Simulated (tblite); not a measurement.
# C4H7NO (SMILES COCCC#N): GFN1-xTB

What is the electronic atomisation energy of C4H7NO at GFN1-xTB? 

The calculation is run with tblite 0.8.0.

15 further runs of the same task are left out: 15 set aside as unsound or not needed.

## 1. The system as given

C4H7NO: 13 atoms, total charge 0, spin state singlet. As SMILES, `COCCC#N`. The coordinates come from a PBE0-D4/def2-TZVP relaxation. This is one conformer, not always the lowest.

Bond lengths: C1–O2 1.404 Å, O2–C3 1.394 Å, C3–C4 1.532 Å, C4–C5 1.453 Å, C5–N6 1.149 Å, C1–H7 1.097 Å, C1–H8 1.099 Å, C1–H9 1.089 Å, C3–H10 1.091 Å, C3–H11 1.100 Å, C4–H12 1.093 Å, C4–H13 1.094 Å. Some angles: C1–O2–C3 114.4°, O2–C3–C4 114.1°, C3–C4–C5 112.8°, C4–C5–N6 179.7°, O2–C1–H7 112.5°, O2–C1–H8 111.3°, O2–C1–H9 107.0°, O2–C3–H10 106.3°, O2–C3–H11 110.9°, C4–C3–H10 109.3°.

## 2. Energy and gradient at GFN1-xTB

Input file xtb_job.py:

```python
import json
import numpy as np
from tblite.interface import Calculator
from tblite.interface import symbols_to_numbers

geometry = """
C     -0.864700    -1.251500     0.973400
O      0.367600    -0.582300     1.036000
C      0.915300    -0.267300    -0.207100
C      0.169000     0.841000    -0.957000
C      0.107800     2.084100    -0.207600
N      0.064400     3.067700     0.385200
H     -1.673500    -0.607000     0.607500
H     -0.803600    -2.141000     0.331100
H     -1.110200    -1.564200     1.987700
H      1.941500     0.052500    -0.017500
H      0.945700    -1.153300    -0.858700
H     -0.850500     0.530100    -1.200200
H      0.676400     1.029900    -1.907600
"""
lines = [l.split() for l in geometry.strip().splitlines()]
symbols = [l[0] for l in lines]
numbers = np.array(symbols_to_numbers(symbols))
positions = np.array([l[1:4] for l in lines], float) / 0.5291772

xtb = Calculator("GFN1-xTB", numbers, positions, charge=0, uhf=0)
xtb.set("accuracy", 0.1)
xtb.add("spin-polarization", 1.0)
sp = xtb.singlepoint()

print(f"E(total): {sp.get('energy') * 2625.4996:.8f} kJ/mol")
eps = np.atleast_2d(sp.get("orbital-energies")) * 27.211386
occ = np.atleast_2d(sp.get("orbital-occupations"))
filled = occ.sum(axis=0) if eps.shape[0] == 1 else occ[0]
homo = np.nonzero(filled > 0.5)[0].max()
print(f"HOMO {eps[0, homo]:.4f} eV")
if homo + 1 < eps.shape[1]:
    print(f"LUMO {eps[0, homo + 1]:.4f} eV, gap {eps[0, homo + 1] - eps[0, homo]:.4f} eV")
mu = sp.get("dipole") * 2.541746
print(f"Dipole moment: {np.linalg.norm(mu):.4f} D, components " + " ".join(f"{c:.4f}" for c in mu))
q = sp.get("charges")
g = sp.get("gradient")
print("atom     charge      dE/dx        dE/dy        dE/dz   (Eh/bohr)")
for i, s in enumerate(symbols):
    print(f"{s:<2}{i + 1:<3} {q[i]:9.4f} {g[i, 0]:12.7f} {g[i, 1]:12.7f} {g[i, 2]:12.7f}")
print(f"gradient norm {np.linalg.norm(g):.6f} Eh/bohr")
out = {k: np.asarray(sp.get(k)).tolist() for k in ("energy", "gradient", "charges", "dipole", "orbital-energies", "orbital-occupations")}
out.update(symbols=symbols, positions=(positions * 0.529177210903).tolist())
json.dump(out, open("results.json", "w"))
```

Run with:

```sh
python xtb_job.py
```

Output:

```text
------------------------------------------------------------
  cycle        total energy    energy error   density error
------------------------------------------------------------
      1     -19.83552157901  -2.0089564E+01   4.2876791E-01
      2     -20.03701061808  -2.0148904E-01   2.7178842E-01
      3     -20.06155519946  -2.4544581E-02   1.5172632E-01
      4     -20.07997383214  -1.8418633E-02   2.3399065E-02
      5     -20.08124240645  -1.2685743E-03   1.7392543E-03
      6     -20.08125012702  -7.7205698E-06   6.4543637E-04
      7     -20.08125182348  -1.6964606E-06   1.1969116E-04
      8     -20.08125187872  -5.5237358E-08   1.7441704E-05
      9     -20.08125187932  -6.0203220E-10   6.1347517E-06
     10     -20.08125187937  -5.3812954E-11   8.2344473E-07
------------------------------------------------------------

 total:                                   0.019 sec
E(total): -52723.31877679 kJ/mol
HOMO -12.3461 eV
LUMO -6.1227 eV, gap 6.2234 eV
Dipole moment: 5.3458 D, components -0.7866 -3.8593 -3.6145
atom     charge      dE/dx        dE/dy        dE/dz   (Eh/bohr)
C 1      0.1713    0.0057334    0.0039543   -0.0031507
O 2     -0.4503    0.0013789   -0.0009136   -0.0014057
C 3      0.2070   -0.0071992    0.0012920    0.0023304
C 4     -0.0722    0.0041877   -0.0049777    0.0055312
C 5      0.2123   -0.0003028   -0.0060332   -0.0050219
N 6     -0.3025   -0.0002234    0.0048142    0.0031622
H 7      0.0149    0.0000358   -0.0010131    0.0007514
H 8      0.0128    0.0000402    0.0003279    0.0003700
H 9      0.0400   -0.0000389    0.0007328   -0.0019409
H 10     0.0416   -0.0029288   -0.0015400   -0.0005685
H 11     0.0170   -0.0000813    0.0020619    0.0010200
H 12     0.0551    0.0007918    0.0010941   -0.0010386
H 13     0.0529   -0.0013933    0.0002005   -0.0000389
gradient norm 0.017819 Eh/bohr
```

Run time: 0.36 s. Hardware: 1 thread of Intel Xeon at 2.50GHz (Skylake/Cascade Lake), shared host.

## 3. The C atom: the energy at GFN1-xTB

Input file job.py:

```python
import json
import numpy as np
from tblite.interface import Calculator
from tblite.interface import symbols_to_numbers

geometry = """
C      0.000000     0.000000     0.000000
"""
lines = [l.split() for l in geometry.strip().splitlines()]
symbols = [l[0] for l in lines]
numbers = np.array(symbols_to_numbers(symbols))
positions = np.array([l[1:4] for l in lines], float) / 0.52917721

calc = Calculator("GFN1-xTB", numbers, positions, charge=0, uhf=2)
calc.set("verbosity", 0)
calc.set("accuracy", 0.1)
calc.add("spin-polarization", 1.0)
wfn = calc.singlepoint()

print(f"Energy: {wfn.get('energy'):.8f} Eh")
eps = np.atleast_2d(wfn.get("orbital-energies")) * 27.211386
occ = np.atleast_2d(wfn.get("orbital-occupations"))
filled = occ.sum(axis=0) if eps.shape[0] == 1 else occ[0]
homo = np.nonzero(filled > 0.5)[0].max()
print(f"HOMO {eps[0, homo]:.4f} eV")
if homo + 1 < eps.shape[1]:
    print(f"LUMO {eps[0, homo + 1]:.4f} eV, gap {eps[0, homo + 1] - eps[0, homo]:.4f} eV")
mu = wfn.get("dipole") * 2.541746
print(f"dipole: {np.linalg.norm(mu):.4f} D, components " + " ".join(f"{c:.4f}" for c in mu))
q = wfn.get("charges")
print("Charges:", " ".join(f"{s}{i + 1}={c:+.4f}" for i, (s, c) in enumerate(zip(symbols, q))))
out = {k: np.asarray(wfn.get(k)).tolist() for k in ("energy", "gradient", "charges", "dipole", "orbital-energies", "orbital-occupations")}
out.update(symbols=symbols, positions=(positions * 0.529177210903).tolist())
json.dump(out, open("results.json", "w"))
```

Run the same way, it converges to -1.78467 Eh (log not shown).

## 4. The H atom: the energy at GFN1-xTB

Input file input.xyz:

```xyz
1
start geometry
H      0.000000     0.000000     0.000000
```

Input file xtb_job.py:

```python
import json
import numpy as np
from tblite.interface import Calculator
from tblite.interface import symbols_to_numbers

symbols = list(map(str, np.loadtxt("input.xyz", skiprows=2, usecols=0, dtype=str, ndmin=1)))
numbers = np.array(symbols_to_numbers(symbols))
positions = np.loadtxt("input.xyz", skiprows=2, usecols=(1, 2, 3), ndmin=2) / 0.52917721

xtb = Calculator("GFN1-xTB", numbers, positions, charge=0, uhf=1)
xtb.set("verbosity", 0)
xtb.set("accuracy", 0.1)
xtb.add("spin-polarization", 1.0)
sp = xtb.singlepoint()

print(f"Total energy: {sp.get('energy') * 627.5095:.8f} kcal/mol")
eps = np.atleast_2d(sp.get("orbital-energies")) * 27.211386
occ = np.atleast_2d(sp.get("orbital-occupations"))
filled = occ.sum(axis=0) if eps.shape[0] == 1 else occ[0]
homo = np.nonzero(filled > 0.5)[0].max()
print(f"HOMO {eps[0, homo]:.4f} eV")
if homo + 1 < eps.shape[1]:
    print(f"LUMO {eps[0, homo + 1]:.4f} eV, gap {eps[0, homo + 1] - eps[0, homo]:.4f} eV")
mu = sp.get("dipole") * 2.541746
print(f"|mu|: {np.linalg.norm(mu):.4f} D, components " + " ".join(f"{c:.4f}" for c in mu))
q = sp.get("charges")
print("Charges:", " ".join(f"{s}{i + 1}={c:+.4f}" for i, (s, c) in enumerate(zip(symbols, q))))
out = {k: np.asarray(sp.get(k)).tolist() for k in ("energy", "gradient", "charges", "dipole", "orbital-energies", "orbital-occupations")}
out.update(symbols=symbols, positions=(positions * 0.529177210903).tolist())
json.dump(out, open("results.json", "w"))
```

Run with:

```sh
python xtb_job.py
```

Output:

```text
Total energy: -274.37349277 kcal/mol
HOMO -12.8725 eV
LUMO -4.1209 eV, gap 8.7516 eV
|mu|: 0.0000 D, components 0.0000 0.0000 0.0000
Charges: H1=+0.0000
```

It took 0.33 s on 1 thread of Intel Xeon at 2.50GHz (Skylake/Cascade Lake), shared host.

## 5. The N atom: the energy at GFN1-xTB

Input file xtb_job.py:

```python
import json
import numpy as np
from tblite.interface import Calculator
from tblite.interface import symbols_to_numbers

geometry = """
N      0.000000     0.000000     0.000000
"""
lines = [l.split() for l in geometry.strip().splitlines()]
symbols = [l[0] for l in lines]
numbers = np.array(symbols_to_numbers(symbols))
positions = np.array([l[1:4] for l in lines], float) / 0.52917721

calc = Calculator("GFN1-xTB", numbers, positions, charge=0, uhf=3)
calc.set("verbosity", 0)
calc.set("accuracy", 0.1)
calc.add("spin-polarization", 1.0)
result = calc.singlepoint()

print(f"Energy: {result.get('energy') * 27.211386:.8f} eV")
eps = np.atleast_2d(result.get("orbital-energies")) * 27.211386
occ = np.atleast_2d(result.get("orbital-occupations"))
filled = occ.sum(axis=0) if eps.shape[0] == 1 else occ[0]
homo = np.nonzero(filled > 0.5)[0].max()
print("  MO   occupation   energy/eV")
for i in range(max(0, homo - 4), min(eps.shape[1], homo + 5)):
    print(f"{i + 1:4d} {filled[i]:10.4f} {eps[0, i]:12.4f}")
mu = result.get("dipole") * 2.541746
print(f"dipole: {np.linalg.norm(mu):.4f} D, components " + " ".join(f"{c:.4f}" for c in mu))
q = result.get("charges")
print("Charges:", " ".join(f"{s}{i + 1}={c:+.4f}" for i, (s, c) in enumerate(zip(symbols, q))))
out = {k: np.asarray(result.get(k)).tolist() for k in ("energy", "gradient", "charges", "dipole", "orbital-energies", "orbital-occupations")}
out.update(symbols=symbols, positions=(positions * 0.529177210903).tolist())
json.dump(out, open("results.json", "w"))
```

Run the same way, it converges to -3.00978 Eh (log not shown).

## 6. The O atom: a single-point energy at GFN1-xTB

Input file molecule.xyz:

```xyz
1
start geometry
O      0.000000     0.000000     0.000000
```

Input file xtb_job.py:

```python
import json
import numpy as np
from tblite.interface import Calculator
from tblite.interface import symbols_to_numbers

symbols = list(map(str, np.loadtxt("molecule.xyz", skiprows=2, usecols=0, dtype=str, ndmin=1)))
numbers = np.array(symbols_to_numbers(symbols))
positions = np.loadtxt("molecule.xyz", skiprows=2, usecols=(1, 2, 3), ndmin=2) / 0.52917721

calc = Calculator("GFN1-xTB", numbers, positions, charge=0, uhf=2)
calc.set("accuracy", 0.1)
calc.add("spin-polarization", 1.0)
res = calc.singlepoint()

print(f"E(total): {res.get('energy') * 27.211386:.8f} eV")
eps = np.atleast_2d(res.get("orbital-energies")) * 27.211386
occ = np.atleast_2d(res.get("orbital-occupations"))
filled = occ.sum(axis=0) if eps.shape[0] == 1 else occ[0]
homo = np.nonzero(filled > 0.5)[0].max()
print(f"HOMO {eps[0, homo]:.4f} eV")
if homo + 1 < eps.shape[1]:
    print(f"LUMO {eps[0, homo + 1]:.4f} eV, gap {eps[0, homo + 1] - eps[0, homo]:.4f} eV")
mu = res.get("dipole") * 2.541746
print(f"Dipole moment: {np.linalg.norm(mu):.4f} D, components " + " ".join(f"{c:.4f}" for c in mu))
q = res.get("charges")
print("Charges:", " ".join(f"{s}{i + 1}={c:+.4f}" for i, (s, c) in enumerate(zip(symbols, q))))
out = {k: np.asarray(res.get(k)).tolist() for k in ("energy", "gradient", "charges", "dipole", "orbital-energies", "orbital-occupations")}
out.update(symbols=symbols, positions=(positions * 0.529177210903).tolist())
json.dump(out, open("results.json", "w"))
```

Run the same way, it converges to -4.40654 Eh (log not shown).

## 7. Summary of results

Level: GFN1-xTB.

| quantity | value |
| --- | --- |
| molecule: total energy | -20.08125 Eh |
| molecule: dipole moment | 5.35 D |
| molecule: HOMO energy | -12.35 eV |
| molecule: LUMO energy | -6.12 eV |
| molecule: HOMO–LUMO gap | 6.22 eV |
| molecule: largest force on an atom | 0.439 eV/Å |
| C atom: total energy | -1.78467 Eh |
| C atom: dipole moment | 0.00 D |
| C atom: HOMO energy (as the program lists it) | -11.29 eV |
| C atom: largest force on an atom | 0.000 eV/Å |
| H atom: total energy | -0.43724 Eh |
| H atom: dipole moment | 0.00 D |
| H atom: HOMO energy (as the program lists it) | -12.87 eV |
| H atom: largest force on an atom | 0.000 eV/Å |
| N atom: total energy | -3.00978 Eh |
| N atom: dipole moment | 0.00 D |
| N atom: HOMO energy (as the program lists it) | -14.97 eV |
| N atom: largest force on an atom | 0.000 eV/Å |
| O atom: total energy | -4.40654 Eh |
| O atom: dipole moment | 0.00 D |
| O atom: HOMO energy (as the program lists it) | -19.40 eV |
| O atom: largest force on an atom | 0.000 eV/Å |
| electronic atomisation energy | 67.091 eV |

In words: Taking the molecule apart into free atoms costs 67.09 eV (1547 kcal/mol), before zero-point energy and without spin-orbit coupling. The largest force (molecule) is 0.44 eV/Å: the shape isn't a stationary point for this species at this level. Tight-binding and semi-empirical models aren't fitted to free atoms, so this value can be far from the true one. Mulliken charges (molecule) run from -0.45 on O2 to +0.21 on C5.
